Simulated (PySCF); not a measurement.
# InH2F (SMILES [F][InH2]) at 6 levels

Aim: a comparison of 6 runs (B2PLYP/STO-3G, PBE/STO-3G, SVWN5/STO-3G, wB97X-V/STO-3G, BCCD(T)/STO-3G, CCSD(T)/STO-3G) of InH2F. Input form: a Python script.

The calculation is run with PySCF 2.14.0.

## (1) The structure to begin with

InH2F: 4 atoms, total charge 0, spin state singlet. SMILES: `[F][InH2]`. The In2–H3 distance was set to 3.064 Å, away from the relaxed value. At this shape the atoms don't form one bonded unit as the SMILES string has it.

Bond lengths: F1–In2 1.961 Å, In2–H4 1.702 Å. Angles: F1–In2–H4 110.4°.

## (2) The energy at B2PLYP/STO-3G (run 1)

File run.py:

```python
from pyscf import gto, dft, mp

mol = gto.M(
    atom='''
F     -4.761590     0.348702    -0.844262
In    -1.310572     1.636928    -1.250364
H      2.464770    -1.823775     1.451121
H     -1.321533     4.338480    -2.996660
''',
    spin=0,
    unit='bohr',
    max_memory=1860,
    verbose=3,
    basis='sto-3g',
)

ks = dft.RKS(mol, xc='0.53*HF + 0.47*B88, 0.73*LYP')
ks.conv_tol = 1e-10
ks.grids.level = 5
ks.kernel()
if not ks.converged:
    ks = ks.newton().run(ks.mo_coeff, ks.mo_occ)

pt = mp.MP2(ks, frozen=19).run()
e_final = ks.e_tot + 0.27 * pt.e_corr
print('PT2 part  %.8f' % (0.27 * pt.e_corr))
print('Final energy', e_final)
```

Started as:

```console
$ OMP_NUM_THREADS=1 python run.py
```

Output:

```text
converged SCF energy = -5783.63211208712
E(RMP2) = -5783.78850181239  E_corr = -0.156389725272274
E(SCS-RMP2) = -5783.80564283745  E_corr = -0.173530750337138
PT2 part  -0.04222523
Final energy -5783.674337312938
```

Wall time 4.8 s (1 thread of Arm Neoverse V1, shared host); peak memory 0.26 GiB.

## (3) A single-point energy at PBE/STO-3G (run 2)

File input.xyz:

```xyz
4
FH2In
F     -2.519725     0.184525    -0.446764
In    -0.693525     0.866225    -0.661664
H      1.304300    -0.965100     0.767900
H     -0.699325     2.295825    -1.585764
```

File calc.py:

```python
from pyscf import gto, dft

system = gto.M(
    atom='input.xyz',
    charge=0,
    basis='sto-3g',
    max_memory=1860,
    verbose=3,
)

calc0 = dft.RKS(system)
calc0.xc = 'pbe'
calc0.grids.level = 5
calc0.conv_tol = 1e-10
calc0.kernel()
if not calc0.converged:
    calc0 = calc0.newton().run(calc0.mo_coeff, calc0.mo_occ)

energy = calc0.e_tot
print('E(%s) = %.9f' % ('PBE', energy))
```

Started as:

```console
$ OMP_NUM_THREADS=1 python calc.py
```

Output:

```text
converged SCF energy = -5783.5774605241
E(PBE) = -5783.577460524
```

Wall time 7.2 s (1 thread of Arm Neoverse V1, shared host); peak memory 0.26 GiB.

Runs 3 to 4 aren't shown in full; the table further down has their settings and results.

## (4) The energy at BCCD(T)/STO-3G (run 5)

File job.py:

```python
from pyscf import gto, scf, cc
from pyscf.cc.bccd import bccd_kernel_

mol = gto.M(
    atom='''
F       -2.519725       0.184525      -0.446764
In      -0.693525       0.866225      -0.661664
H        1.304300      -0.965100       0.767900
H       -0.699325       2.295825      -1.585764
''',
    verbose=3,
    basis='sto-3g',
    max_memory=1860,
)

mf = scf.RHF(mol)
mf.conv_tol = 1e-10
mf.kernel()
if not mf.converged:
    mf = mf.newton().run(mf.mo_coeff, mf.mo_occ)

mycc = cc.CCSD(mf, frozen=19).run()
mycc = bccd_kernel_(mycc, diis=True)
e_t = mycc.ccsd_t()
e_tot = mycc.e_tot + e_t
print('E = %.10f Eh' % e_tot)
```

Started as:

```console
$ OMP_NUM_THREADS=1 python job.py
```

Output:

```text
converged SCF energy = -5781.82977115661
E(CCSD) = -5781.978814174691  E_corr = -0.1490430180851601
BCCD loop starts.

[... 26 lines left out ...]
CCSD converged
[... 27 lines left out ...]
CCSD converged
[... 25 lines left out ...]
CCSD converged
[... 24 lines left out ...]
CCSD converged
[... 3 lines left out ...]
******** <class 'pyscf.cc.ccsd.CCSD'> ********
CC2 = 0
CCSD nocc = 11, nmo = 15
frozen orbitals 19
max_cycle = 50
direct = 0
conv_tol = 1e-07
conv_tol_normt = 1e-05
diis_space = 6
diis_start_cycle = 0
diis_start_energy_diff = 1e+09
Init E_corr(CCSD) = -0.157754127543247
cycle = 1  E_corr(CCSD) = -0.15775433784077  dE = -2.10297523e-07  norm(t1,t2) = 1.61509e-05
cycle = 2  E_corr(CCSD) = -0.157754450681041  dE = -1.12840271e-07  norm(t1,t2) = 7.43899e-06
cycle = 3  E_corr(CCSD) = -0.157754307909626  dE = 1.42771414e-07  norm(t1,t2) = 6.48e-06
cycle = 4  E_corr(CCSD) = -0.157754338637712  dE = -3.07280859e-08  norm(t1,t2) = 1.20872e-06
CCSD converged
E(CCSD) = -5781.976822589328  E_corr = -0.1577543386377122
BCC iter:    4  E:   -5781.976822589328  dE:    2.642e-08  |t1|:    1.765e-06
CCSD(T) correction = -0.012118116707577
E = -5781.9889407060 Eh
```

It took 1.8 s on 1 thread of Arm Neoverse V1, shared host; peak memory 0.1 GiB.

## (5) A single-point energy at CCSD(T)/STO-3G (run 6)

File run.py:

```python
from pyscf import gto, cc

mol = gto.M(
    atom='''
F     -4.761590     0.348702    -0.844262
In    -1.310572     1.636928    -1.250364
H      2.464770    -1.823775     1.451121
H     -1.321533     4.338480    -2.996660
''',
    unit='bohr',
    charge=0,
    basis='sto-3g',
    max_memory=1860,
    spin=0,
    verbose=3,
)

mf = mol.RHF()
mf.conv_tol = 1e-10
mf.kernel()
if not mf.converged:
    mf = mf.newton().run(mf.mo_coeff, mf.mo_occ)

mycc = cc.CCSD(mf, frozen=19)
mycc.kernel()
e_t = mycc.ccsd_t()
e_tot = mycc.e_tot + e_t
print('E = %.10f Eh' % e_tot)
```

Started as:

```console
$ OMP_NUM_THREADS=1 python run.py
```

Output:

```text
converged SCF energy = -5781.82977112733
E(CCSD) = -5781.978814166603  E_corr = -0.1490430392781714
CCSD(T) correction = -0.00989642115274169
E = -5781.9887105878 Eh
```

Wall time 1.2 s (1 thread of Arm Neoverse V1, shared host); peak memory 0.12 GiB.

## (6) All runs side by side

```tsv
run	level	frozen core orbitals	nlc grid	integration grid	energy (Eh)	dipole moment (D) of the reference	HOMO energy (eV)	LUMO energy (eV)	wall time
1	B2PLYP/STO-3G	19	–	5	-5783.674337	1.41	-3.72	1.72	4.8 s
2	PBE/STO-3G	–	–	5	-5783.577461	1.45	-1.98	0.02	7.2 s
3	SVWN5/STO-3G	–	–	5	-5777.975550	1.21	-1.95	0.05	4.2 s
4	wB97X-V/STO-3G	–	1	5	-5783.936722	1.40	-4.87	2.70	21 s
5	BCCD(T)/STO-3G	19	–	–	-5781.988941	–	–	–	1.8 s
6	CCSD(T)/STO-3G	19	–	–	-5781.988711	1.83	-4.81	3.71	1.2 s
```

## (7) Results

```
                                           quantity           value
                                run 6: total energy  -5781.98871 Eh
        run 6: dipole moment (Hartree–Fock density)          1.83 D
         run 6: HOMO energy (Hartree–Fock orbitals)        -4.81 eV
         run 6: LUMO energy (Hartree–Fock orbitals)         3.71 eV
       run 6: HOMO–LUMO gap (Hartree–Fock orbitals)         8.52 eV
run 6: correlation energy (19 core orbitals frozen)      -158.9 mEh
                              run 6: (T) correction       -9.90 mEh
                               run 6: T1 diagnostic           0.028
```

**Reading.** Among the runs that give it from their own density at one geometry, the dipole moment runs from 1.21 D (SVWN5/STO-3G) to 1.45 D (PBE/STO-3G). Totals of different functionals can't be ranked against each other. In run 6 the T1 diagnostic is large, so a single reference may not serve. In runs 1, 2, 3, 4, 5, 6 the basis is minimal, so dipoles, gaps and forces are rough. In runs 1, 2, 3, 4, 5, 6 relativity is left out where basis or elements ask for it. All runs together took 41 s, the longest 21 s.
